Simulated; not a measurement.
**Ba2Cd: a trial structure relaxed**

Where does Ba2Cd go from the start given, cubic Laves (C15) type (Fd-3m, No. 227)?

Program: an electronic-structure code. Level of theory: DFT PBE, scalar-relativistic, plane waves, PAW. These are calculated values, not measurements.

## Step 1: The structure to begin with

Symmetry: Fd-3m, No. 227, cubic system. Conventional cell: a = 10.371 Å, b = 10.371 Å, c = 10.371 Å, α = 90.00°, β = 90.00°, γ = 90.00°. Ba (site symmetry -3m) is surrounded by 6 Ba at 3.67 Å. Cd (site symmetry -43m) has 12 Ba at 4.30 Å and 4 Cd at 4.49 Å as nearest neighbours.

Structure file:

```
CELL_PARAMETERS angstrom
0.00000 5.18562 5.18562
5.18562 0.00000 5.18562
5.18562 5.18562 0.00000
ATOMIC_POSITIONS crystal
Ba 0.62500 0.62500 0.62500
Ba 0.12500 0.62500 0.62500
Ba 0.62500 0.62500 0.12500
Ba 0.62500 0.12500 0.62500
Cd 0.00000 0.00000 0.00000
Cd 0.25000 0.25000 0.25000
```

## Step 2: Probe: one point at the start

input.yaml reads:

```yaml
crystal:
  lattice:
    - [0.0, 5.1856151387, 5.1856151387]
    - [5.1856151387, 0.0, 5.1856151387]
    - [5.1856151387, 5.1856151387, 0.0]
  atoms:
    - { symbol: Ba, position: [0.625, 0.625, 0.625] }
    - { symbol: Ba, position: [0.125, 0.625, 0.625] }
    - { symbol: Ba, position: [0.625, 0.625, 0.125] }
    - { symbol: Ba, position: [0.625, 0.125, 0.625] }
    - { symbol: Cd, position: [0.0, 0.0, 0.0] }
    - { symbol: Cd, position: [0.25, 0.25, 0.25] }
basis:
  ecutwfc: 420
kpoints:
  mp_grid: { grid: [4, 4, 4] }
hamiltonian:
  xc: pbe
scf:
  occupations: { method: gaussian, width: 0.1 }
  lower_state_search: "off"
output:
  forces: true
  stress: true
  eigenvalues: true
```

On the command line:

```sh
$ dft run input.yaml --threads 1 --pin off --max-ram 2560MiB --backend cpu --events-out ev --progress --plain --runs-dir out
```

The program printed, shortened:

```text
Warning: RAYON_NUM_THREADS=1 ignored (pool sized by the plan → 1); use --threads N
[...]
Pseudopotentials: kind: paw
Pseudopotential: Ba, paw, valence charge 10, recommended cutoff 420 eV (normal), Ba.paw
Pseudopotential: Cd, paw, valence charge 20, recommended cutoff 420 eV (normal), Cd.paw
Functional definition: PBE
[...]
Crystal: 6 atoms, lattice volume = 278.889 Å³
Basis set: ecut = 420 eV, 5577 PW (Γ), exchange–correlation on 100×100×100 points (8 copies of the dense FFT grid, shifted against one another)
Bands: 48, of which v1, the nominal top of the filled ones, is band 40 counted from 1 (39 counted from 0)
Symmetry: 48 space group operations
Space group: Fd-3m (ITA 227), of the structure as read, at distance tolerance 6.5e-5 Å
[...]
SCF converged after 8 iterations
Free energy (F): -40305.105504 eV
[...]
E sigma→0 (E₀):  -40305.077709 eV
Entropy (-TS):   -0.055591 eV (-9.265 meV/atom)
Fermi energy:    7.351587 eV
[...]
--- Forces (eV/Å), atoms counted from 1 ---
  atom   1  Ba     0.00000000    -0.00000000    -0.00000000
  atom   2  Ba     0.00000000    -0.00000000    -0.00000000
  atom   3  Ba     0.00000000     0.00000000    -0.00000000
  atom   4  Ba     0.00000000    -0.00000000    -0.00000000
  atom   5  Cd     0.00000000     0.00000000     0.00000000
  atom   6  Cd     0.00000000    -0.00000000    -0.00000000
[...]
--- Stress (GPa, compression-positive) ---
        0.307208      -0.000000      -0.000000
        0.000000       0.307208       0.000000
       -0.000000       0.000000       0.307208
  P = ⅓ Tr σ = 0.3072 GPa (3.072 kbar)
--- Band table (eV; the first three rows and the last of 8) ---
[...]
```

Wall time 8.3 s (1 thread of Arm Neoverse V1, shared host); peak memory 0.5 GiB.

Read-out: pressure 0.3 GPa, largest force 0.00 eV/Å, gap on this mesh none (metal). The gap decides the next run's mesh: 6×6×6 points.

## Step 3: Full relaxation

input.yaml, as its differences from that of step 2:

```diff
@@ -15,3 +15,3 @@
 kpoints:
-  mp_grid: { grid: [4, 4, 4] }
+  mp_grid: { grid: [6, 6, 6] }
 hamiltonian:
@@ -20,3 +20,2 @@
   occupations: { method: gaussian, width: 0.1 }
-  lower_state_search: "off"
 output:
@@ -25 +24,6 @@
   eigenvalues: true
+relax:
+  adjacent_minimum: "off"
+  f_tol: 0.01
+  max_steps: 80
+  cell: { stress_tol: 0.05 }
```

On the command line:

```sh
$ dft run input.yaml --threads 1 --pin off --max-ram 2560MiB --backend cpu --events-out ev --progress --plain --runs-dir out
```

The program printed:

```text
Warning: RAYON_NUM_THREADS=1 ignored (pool sized by the plan → 1); use --threads N
Engine: dft, aarch64-unknown-linux-gnu
Pseudopotentials: kind: paw
Pseudopotential: Ba, paw, valence charge 10, recommended cutoff 420 eV (normal), Ba.paw
Pseudopotential: Cd, paw, valence charge 20, recommended cutoff 420 eV (normal), Cd.paw
Functional definition: PBE
  parameter kappa = 0.804
  parameter beta = 0.06672455060314922
  exchange = pbe_x(kappa = kappa, mu = beta*pi^2/3)
  correlation = pbe_c(beta = beta)
Crystal: 6 atoms, lattice volume = 278.889 Å³
Basis set: ecut = 420 eV, 5577 PW (Γ), exchange–correlation on 100×100×100 points (8 copies of the dense FFT grid, shifted against one another)
Bands: 48, of which v1, the nominal top of the filled ones, is band 40 counted from 1 (39 counted from 0)
Symmetry: 48 space group operations
Space group: Fd-3m (ITA 227), of the structure as read, at distance tolerance 6.5e-5 Å
k-points: 16 of 216
Non-local potential: Ba, projectors of the file, l = 0: 3, l = 1: 2, l = 2: 2, l = 3: 2
Non-local potential: Cd, projectors of the file, l = 0: 3, l = 1: 2, l = 2: 2, l = 3: 1
PAW form: soft (Blöchl's): semilocal exchange-correlation on the pseudo side does not see the compensation charge
PAW one-centre angular grid: Ba, 194 points (default); XC on 64 Gauss nodes
PAW one-centre angular grid: Cd, 590 points (default); XC on 64 Gauss nodes
Initial density: superposition of atomic densities (neutral atoms: chi_scale 0, normalization atom), corrected by the library's trained network
Initial wavefunctions: pseudopotential atomic-orbital guess
Functional: x = pbe(κ = 0.804, μ = 0.2195149727645171), c = pbe(β = 0.06672455060314922)
SCF iter   1: F=—  HF=-40305.133110 eV  |F-HF|=—  |Δ(HF+E_count)|=         —  Δρ=2.07e-3  dr2=2.55e-2  ethr=1.77e-3  ⟨swp⟩=10.8  Hψ=3611  notcnv=0
preconditioner: auto → Kerker (q_TF=auto, 2.216 Å⁻¹)  [metal: Δε(μ)=0.003 eV  Ē_g=10.176 eV  σ=0.100 eV  W_gap=0.02  n_scr=58 (ndim 8)  ℏωp=16.6 eV  f_vac=0.000  D(μ)=10.71/eV (n_scr^D=64)]
SCF iter   2: F=—  HF=-40305.136813 eV  |F-HF|=—  |Δ(HF+E_count)|=   3.70e-3  Δρ=1.40e-3  dr2=1.15e-2  ethr=3.19e-5  ⟨swp⟩=2.1  Hψ=1493  notcnv=0
SCF iter   3: F=—  HF=-40305.135641 eV  |F-HF|=—  |Δ(HF+E_count)|=   1.17e-3  Δρ=4.44e-4  dr2=2.56e-3  ethr=1.44e-5  ⟨swp⟩=2.3  Hψ=1280  notcnv=0
SCF iter   4: F=—  HF=-40305.135462 eV  |F-HF|=—  |Δ(HF+E_count)|=   1.79e-4  Δρ=2.50e-4  dr2=9.72e-4  ethr=3.20e-6  ⟨swp⟩=1.9  Hψ=988  notcnv=0
SCF iter   5: F=—  HF=-40305.135321 eV  |F-HF|=—  |Δ(HF+E_count)|=   1.41e-4  Δρ=5.71e-5  dr2=8.94e-6  ethr=1.21e-6  ⟨swp⟩=2.0  Hψ=986  notcnv=0
SCF iter   6: F=—  HF=-40305.135259 eV  |F-HF|=—  |Δ(HF+E_count)|=   6.13e-5  Δρ=2.60e-5  dr2=3.29e-6  ethr=1.12e-8  ⟨swp⟩=2.5  Hψ=1424  notcnv=0
SCF iter   7: F=—  HF=-40305.135260 eV  |F-HF|=—  |Δ(HF+E_count)|=   1.05e-7  Δρ=6.50e-6  dr2=3.75e-7  ethr=4.11e-9  ⟨swp⟩=2.1  Hψ=1270  notcnv=0
SCF iter   8: F=-40305.135259 eV  HF=-40305.135260 eV  |F-HF|=5.83e-8  |Δ(HF+E_count)|=   1.93e-9  Δρ=2.31e-6  dr2=7.60e-8  ethr=1.25e-10  ⟨swp⟩=11.2  Hψ=4031  notcnv=0
SCF 1 converged in 8 iterations: F = -40305.135259 eV  dr2 = 7.60e-8
relax step   1: F+E_penalty+E_count = -40305.13525950 eV  Δ(F+E_penalty+E_count) = +0.000e0 eV  max|allowed force component| = 6.168e-18 eV/Å  Δτ_max = 0.0000 Å  P = +0.230 GPa  Ω = 278.889 Å³  (8 SCF iters, dr2 threshold 1.00e-7 eV, accepted)
Crystal: 6 atoms, lattice volume = 280.841 Å³
Initial density: handed on by an earlier stage of this run
Initial wavefunctions: those handed on with the density
iter 1 solved again at ethr=3.92e-6 eV; its pass at ethr=3.10e-3 eV (dr2=3.14e-3 eV) is discarded
SCF iter   1: F=—  HF=-40305.138436 eV  |F-HF|=—  |Δ(HF+E_count)|=         —  Δρ=4.74e-4  dr2=3.64e-3  ethr=3.92e-6  ⟨swp⟩=2.1  Hψ=3524  notcnv=0
preconditioner: auto → Kerker (q_TF=auto, 2.213 Å⁻¹)  [metal: Δε(μ)=0.003 eV  Ē_g=10.187 eV  σ=0.100 eV  W_gap=0.02  n_scr=58 (ndim 8)  ℏωp=16.6 eV  f_vac=0.000  D(μ)=10.58/eV (n_scr^D=64)]
SCF iter   2: F=—  HF=-40305.137917 eV  |F-HF|=—  |Δ(HF+E_count)|=   5.19e-4  Δρ=2.62e-4  dr2=1.27e-3  ethr=3.92e-6  ⟨swp⟩=1.2  Hψ=772  notcnv=0
SCF iter   3: F=—  HF=-40305.137673 eV  |F-HF|=—  |Δ(HF+E_count)|=   2.44e-4  Δρ=9.24e-5  dr2=3.29e-5  ethr=1.59e-6  ⟨swp⟩=2.0  Hψ=909  notcnv=0
SCF iter   4: F=—  HF=-40305.137575 eV  |F-HF|=—  |Δ(HF+E_count)|=   9.85e-5  Δρ=2.29e-5  dr2=1.96e-6  ethr=4.11e-8  ⟨swp⟩=2.0  Hψ=1426  notcnv=0
SCF iter   5: F=—  HF=-40305.137575 eV  |F-HF|=—  |Δ(HF+E_count)|=   8.37e-8  Δρ=5.93e-6  dr2=1.91e-7  ethr=2.45e-9  ⟨swp⟩=2.1  Hψ=1403  notcnv=0
SCF iter   6: F=-40305.137575 eV  HF=-40305.137575 eV  |F-HF|=6.91e-10  |Δ(HF+E_count)|=   8.27e-9  Δρ=1.34e-6  dr2=1.01e-8  ethr=1.65e-10  ⟨swp⟩=7.1  Hψ=3818  notcnv=0
SCF 2 converged in 6 iterations: F = -40305.137575 eV  dr2 = 1.01e-8
relax step   2: F+E_penalty+E_count = -40305.13757467 eV  Δ(F+E_penalty+E_count) = -2.315e-3 eV  max|allowed force component| = 7.324e-18 eV/Å  Δτ_max = 0.0000 Å  P = +0.173 GPa  Ω = 280.841 Å³  energy of the carried Pulay correction = -1.394e-4 eV  (6 SCF iters, dr2 threshold 1.32e-7 eV, accepted)
Crystal: 6 atoms, lattice volume = 286.949 Å³
Basis set: ecut = 420 eV, 5601 PW (Γ), exchange–correlation on 100×100×100 points (8 copies of the dense FFT grid, shifted against one another)
iter 1 solved again at ethr=4.26e-5 eV; its pass at ethr=3.10e-3 eV (dr2=3.41e-2 eV) is discarded
SCF iter   1: F=—  HF=-40305.148125 eV  |F-HF|=—  |Δ(HF+E_count)|=         —  Δρ=1.42e-3  dr2=3.46e-2  ethr=4.26e-5  ⟨swp⟩=1.8  Hψ=3516  notcnv=0
preconditioner: auto → Kerker (q_TF=auto, 2.205 Å⁻¹)  [metal: Δε(μ)=0.004 eV  Ē_g=10.188 eV  σ=0.100 eV  W_gap=0.02  n_scr=58 (ndim 8)  ℏωp=16.4 eV  f_vac=0.000  D(μ)=10.09/eV (n_scr^D=64)]
SCF iter   2: F=—  HF=-40305.143175 eV  |F-HF|=—  |Δ(HF+E_count)|=   4.95e-3  Δρ=8.12e-4  dr2=1.27e-2  ethr=4.26e-5  ⟨swp⟩=1.2  Hψ=774  notcnv=0
SCF iter   3: F=—  HF=-40305.140584 eV  |F-HF|=—  |Δ(HF+E_count)|=   2.59e-3  Δρ=1.47e-4  dr2=9.48e-5  ethr=1.59e-5  ⟨swp⟩=2.0  Hψ=1175  notcnv=0
SCF iter   4: F=—  HF=-40305.140562 eV  |F-HF|=—  |Δ(HF+E_count)|=   2.23e-5  Δρ=6.64e-5  dr2=1.51e-5  ethr=1.18e-7  ⟨swp⟩=2.1  Hψ=1434  notcnv=0
SCF iter   5: F=—  HF=-40305.140510 eV  |F-HF|=—  |Δ(HF+E_count)|=   5.15e-5  Δρ=2.25e-5  dr2=3.07e-6  ethr=1.88e-8  ⟨swp⟩=2.0  Hψ=1335  notcnv=0
SCF iter   6: F=—  HF=-40305.140510 eV  |F-HF|=—  |Δ(HF+E_count)|=   3.24e-7  Δρ=4.17e-6  dr2=9.72e-8  ethr=3.84e-9  ⟨swp⟩=2.0  Hψ=1335  notcnv=0
SCF iter   7: F=-40305.140510 eV  HF=-40305.140510 eV  |F-HF|=1.48e-9  |Δ(HF+E_count)|=   3.06e-8  Δρ=1.01e-6  dr2=4.32e-9  ethr=9.36e-11  ⟨swp⟩=7.8  Hψ=3718  notcnv=0
SCF 3 converged in 7 iterations: F = -40305.140510 eV  dr2 = 4.32e-9
relax step   3: F+E_penalty+E_count = -40305.14050995 eV  Δ(F+E_penalty+E_count) = -2.935e-3 eV  max|allowed force component| = 1.349e-17 eV/Å  Δτ_max = 0.0000 Å  P = +0.006 GPa  Ω = 286.949 Å³  energy of the carried Pulay correction = -5.694e-4 eV  (7 SCF iters, dr2 threshold 7.49e-8 eV, accepted)
Initial wavefunctions: pseudopotential atomic-orbital guess (no wavefunctions were taken with the density)
iter 1 solved again at ethr=2.38e-6 eV; its pass at ethr=3.10e-3 eV (dr2=1.90e-3 eV) is discarded
SCF iter   1: F=—  HF=-40305.141123 eV  |F-HF|=—  |Δ(HF+E_count)|=         —  Δρ=3.18e-5  dr2=5.00e-7  ethr=2.38e-6  ⟨swp⟩=3.0  Hψ=5257  notcnv=0
eigensolver tolerance schedule: the retry pair's looser diagonalisation over-reported the residual by 3801.28 of it (diagonalisation noise at an unbounded share of the residual, at the tolerance the schedule requests for it); recorded, not acted on — ethr = c·dr2/N_el stays at c = 1.0e-1
preconditioner: auto → Kerker (q_TF=auto, 2.205 Å⁻¹)  [metal: Δε(μ)=0.010 eV  Ē_g=10.141 eV  σ=0.100 eV  W_gap=0.06  n_scr=58 (ndim 8)  ℏωp=16.4 eV  f_vac=0.000  D(μ)=10.34/eV (n_scr^D=64)]
SCF iter   2: F=—  HF=-40305.141056 eV  |F-HF|=—  |Δ(HF+E_count)|=   6.69e-5  Δρ=1.49e-5  dr2=1.26e-7  ethr=6.25e-10  ⟨swp⟩=3.1  Hψ=2056  notcnv=0
SCF iter   3: F=—  HF=-40305.141056 eV  |F-HF|=—  |Δ(HF+E_count)|=   2.15e-7  Δρ=3.97e-6  dr2=1.00e-8  ethr=1.58e-10  ⟨swp⟩=2.0  Hψ=1022  notcnv=0
SCF iter   4: F=—  HF=-40305.141056 eV  |F-HF|=—  |Δ(HF+E_count)|=   1.36e-8  Δρ=3.13e-7  dr2=1.97e-10  ethr=1.26e-11  ⟨swp⟩=2.0  Hψ=1315  notcnv=0
SCF iter   5: F=-40305.141056 eV  HF=-40305.141056 eV  |F-HF|=7.28e-12  |Δ(HF+E_count)|=  2.18e-10  Δρ=6.58e-8  dr2=2.02e-11  ethr=1.00e-12  ⟨swp⟩=7.8  Hψ=3941  notcnv=0
SCF 4 converged in 5 iterations: F = -40305.141056 eV  dr2 = 2.02e-11
relax step   4: F+E_penalty+E_count = -40305.14105600 eV  Δ(F+E_penalty+E_count) = -5.460e-4 eV  max|allowed force component| = 1.349e-17 eV/Å  Δτ_max = 0.0000 Å  P = +0.005 GPa  Ω = 286.949 Å³  stress off target by 5.27e-3 GPa  SCF on the basis re-selected at this cell (its energy is not comparable with the rows above)  (5 SCF iters)
basis re-selected at this cell: Δ(F+E_penalty+E_count) = -5.460e-4 eV, ΔP = -0.001 GPa vs the last step (what re-selecting the basis moved, of the pressure what is left beyond the Pulay correction that the steps carried, after the strain that the cell walked since its last selection, with what the two solves' SCF thresholds leave and, on support functions, any second-order correction that the steps lacked; it is no measure of the basis error at this ecutwfc). This SCF's stress stands 5.27e-3 GPa from its target on what of the cell is left free (relax.cell.stress_tol is 5.00e-2 GPa) and its largest allowed force component is 1.35e-17 eV/Å (relax.f_tol is 1.00e-2 eV/Å): within both
SCF converged after 5 iterations
Free energy (F): -40305.141056 eV
Harris-Foulkes:  -40305.141056 eV  (|F-HF|=7.28e-12)
Internal energy: -40305.089342 eV  (E = F + TS)
E sigma→0 (E₀):  -40305.115199 eV
Entropy (-TS):   -0.051714 eV (-8.619 meV/atom)
Fermi energy:    7.085889 eV
--- Per-component energies (eV) ---
  E_band       = -1349.955298
  E_kinetic    = 1681.315627
  E_local      = -10177.440451  (includes V_loc(G=0)·N_el)
  E_nonlocal   = 294.419655
  E_hartree    = 4527.383987
  E_xc         = -1021.089452
  E_vxc        = -979.859610  (∫ρ·V_xc dr)
  E_paw        = -29069.581920  (= ΣΔE_a)
  E_vpaw       = -1223.158454  (= ΣTr[D̂ρ^β])
  E_aug_tail   = 0.000019  (compensation charges beyond the density's cutoff)
  E_ewald      = -6540.096807
  E_smearing   = -0.051714  (= −TS)
  E_closure    = 0.000000  (closes the sum)
  Σ components = -40305.141056   (vs F -40305.141056, Δ=0.00e0)
--- Forces (eV/Å), atoms counted from 1 ---
  atom   1  Ba    -0.00000000     0.00000000     0.00000000
  atom   2  Ba    -0.00000000     0.00000000     0.00000000
  atom   3  Ba    -0.00000000     0.00000000    -0.00000000
  atom   4  Ba    -0.00000000     0.00000000     0.00000000
  atom   5  Cd    -0.00000000     0.00000000    -0.00000000
  atom   6  Cd     0.00000000    -0.00000000     0.00000000
  max |Σ_I F_I| component: 2.31e-18 eV/Å
--- Stress (GPa, compression-positive) ---
        0.005269      -0.000000      -0.000000
       -0.000000       0.005269      -0.000000
       -0.000000      -0.000000       0.005269
  P = ⅓ Tr σ = 0.0053 GPa (0.053 kbar)
--- Band table (eV; the first three rows and the last of 16) ---
  k-point 0: bands = ["-95.3132", "-95.3132", "-56.3639", "-56.3639", "-56.3639", "-56.3639", "-56.3639", "-56.3639", "-21.8141", "-21.5705", "-21.5705", "-21.5705", "-8.1227", "-7.3668", "-7.3668", "-7.3668", "-7.1177", "-7.1177", "-6.4693", "-6.4693", "-6.4693", "-6.2321", "-6.2321", "-6.2321", "-1.1543", "-1.1543", "-1.1518", "-1.1518", "-1.1518", "-1.1324", "-1.1324", "-1.1195", "-1.1195", "-1.1195", "3.0396", "5.3128", "5.3951", "6.2859", "6.2859", "6.2859", "6.9086", "6.9086", "6.9086", "7.8742", "7.8742", "8.7460", "8.7460", "8.7460"]
  k-point 1: bands = ["-95.3132", "-95.3132", "-56.3639", "-56.3639", "-56.3639", "-56.3639", "-56.3639", "-56.3639", "-21.8026", "-21.5831", "-21.5706", "-21.5706", "-8.0561", "-7.3472", "-7.3350", "-7.3350", "-7.1004", "-7.1004", "-6.5162", "-6.5162", "-6.4692", "-6.3552", "-6.2466", "-6.2466", "-1.1564", "-1.1564", "-1.1502", "-1.1497", "-1.1497", "-1.1335", "-1.1335", "-1.1220", "-1.1191", "-1.1191", "3.1705", "5.0313", "5.4919", "6.4168", "6.4168", "6.7226", "6.9742", "7.0127", "7.0127", "7.9234", "7.9234", "8.2303", "8.7004", "8.7004"]
  k-point 2: bands = ["-95.3132", "-95.3132", "-56.3639", "-56.3639", "-56.3639", "-56.3639", "-56.3639", "-56.3639", "-21.7743", "-21.6135", "-21.5707", "-21.5707", "-7.9083", "-7.2775", "-7.2775", "-7.2577", "-7.0225", "-7.0225", "-6.6642", "-6.6570", "-6.6570", "-6.4690", "-6.2655", "-6.2655", "-1.1565", "-1.1565", "-1.1498", "-1.1497", "-1.1497", "-1.1354", "-1.1354", "-1.1242", "-1.1186", "-1.1186", "3.5168", "4.5695", "5.7536", "6.6581", "6.7733", "6.7733", "7.2015", "7.2015", "7.6771", "7.9501", "7.9501", "8.3608", "8.7201", "8.7201"]
  k-point 15: bands = ["-95.3132", "-95.3132", "-56.3639", "-56.3639", "-56.3639", "-56.3639", "-56.3639", "-56.3639", "-21.6949", "-21.6949", "-21.5709", "-21.5709", "-7.4876", "-7.4876", "-7.1203", "-7.1203", "-6.9158", "-6.9158", "-6.8865", "-6.8865", "-6.6607", "-6.6607", "-6.3708", "-6.3708", "-1.1595", "-1.1595", "-1.1478", "-1.1478", "-1.1446", "-1.1446", "-1.1340", "-1.1340", "-1.1143", "-1.1143", "4.1565", "4.1565", "6.3617", "6.3617", "7.2319", "7.2319", "7.3844", "7.3844", "7.7382", "7.7382", "8.2137", "8.2137", "8.7894", "8.7894"]
--- Relaxed structure (3 steps of the walk, 3 accepted, 1 SCFs on fresh bases) ---
  F+E_penalty+E_count = -40305.14105600 eV   max|allowed force component| = 1.349e-17 eV/Å   (the final SCF, on the basis selected at the relaxed cell)
  cell:  # Å, volume = 286.9489 Å³
    - [-1.671918948293865e-33, 5.235098463360329, 5.235098463360329]
    - [5.235098463360329, -3.759429178020777e-33, 5.235098463360329]
    - [5.235098463360329, 5.235098463360329, -5.08104129905307e-33]
  atoms:
    - { symbol: Ba, position: [0.6250000000000001, 0.6250000000000001, 0.6250000000000001] }
    - { symbol: Ba, position: [0.125, 0.6250000000000001, 0.6250000000000002] }
    - { symbol: Ba, position: [0.6250000000000001, 0.6250000000000001, 0.125] }
    - { symbol: Ba, position: [0.6250000000000001, 0.125, 0.6250000000000002] }
    - { symbol: Cd, position: [8.811849716345661e-35, -1.1803671370701747e-34, -1.7352887989840132e-35] }
    - { symbol: Cd, position: [0.25, 0.25, 0.25] }
```

Wall time 62 s (1 thread of Arm Neoverse V1, shared host); peak memory 0.57 GiB.

Step by step:

| step | E - E(step 1) (eV/cell) | largest force component (eV/Å) | pressure (GPa) | volume (Å³) |
| --- | --- | --- | --- | --- |
| 1 | 0.0000 | 0.0000 | 0.23 | 278.89 |
| 2 | -0.0023 | 0.0000 | 0.17 | 280.84 |
| 3 | -0.0053 | 0.0000 | 0.01 | 286.95 |
| 4 | -0.0058 | 0.0000 | 0.01 | 286.95 |

Step 1 is the start. Step 4 repeats the geometry before it on a plane-wave basis chosen anew for that cell, so its energy need not be comparable with the rows above.

Lengths and angles in the start's conventional setting:

|  | before | after | change |
| --- | --- | --- | --- |
| a (Å) | 10.371 | 10.470 | +1.0 % |
| b (Å) | 10.371 | 10.470 | +1.0 % |
| c (Å) | 10.371 | 10.470 | +1.0 % |
| volume (Å³/atom) | 46.48 | 47.82 | +2.9 % |
| shortest distance (Å) | 3.667 | 3.702 | +1.0 % |
| space group (0.01 Å) | Fd-3m | Fd-3m | same |

Forces and stress were held to the start's 48 operations: a distortion of lower symmetry was not tested.

## Step 4: The same system, input altered

input.yaml reads:

```yaml
crystal:
  lattice:
    - [0.0, 5.2350984634, 5.2350984634]
    - [5.2350984634, 0.0, 5.2350984634]
    - [5.2350984634, 5.2350984634, 0.0]
  atoms:
    - { symbol: Ba, position: [0.625, 0.625, 0.625] }
    - { symbol: Ba, position: [0.125, 0.625, 0.625] }
    - { symbol: Ba, position: [0.625, 0.625, 0.125] }
    - { symbol: Ba, position: [0.625, 0.125, 0.625] }
    - { symbol: Cd, position: [0.0, 0.0, 0.0] }
    - { symbol: Cd, position: [0.25, 0.25, 0.25] }
basis:
  ecutwfc: "40 Ry/bohr"
kpoints:
  mp_grid: { grid: [6, 6, 6] }
hamiltonian:
  xc: pbe
scf:
  occupations: { method: gaussian, width: 0.1 }
  max_iter: 60
output:
  forces: true
  eigenvalues: true
  stress: true
```

On the command line:

```sh
$ dft run input.yaml --threads 1 --pin off --max-ram 2560MiB --backend cpu --events-out ev --progress --plain --runs-dir out
```

The program printed:

```text
Error: YAML parse error: error: line 14 column 12: unknown unit factor `Ry/bohr`
  --> <input>:14:12
   |
12 |     - { symbol: Cd, position: [0.25, 0.25, 0.25] }
13 | basis:
14 |   ecutwfc: "40 Ry/bohr"
   |            ^ unknown unit factor `Ry/bohr`
15 | kpoints:
16 |   mp_grid: { grid: [6, 6, 6] }
   |
```

It took 0.02 s on 1 thread of Arm Neoverse V1, shared host; peak memory 0.021 GiB.

## Step 5: Diagnosis

Nothing was computed: the input was turned down at the start. It says: «line 14 column 12: unknown unit factor `Ry/bohr`»

In the input, basis.ecutwfc is 40 Ry/bohr. A slip in the unit of the value.

What to do: set basis.ecutwfc to 420.

(Part 1 of 3 ends here.)
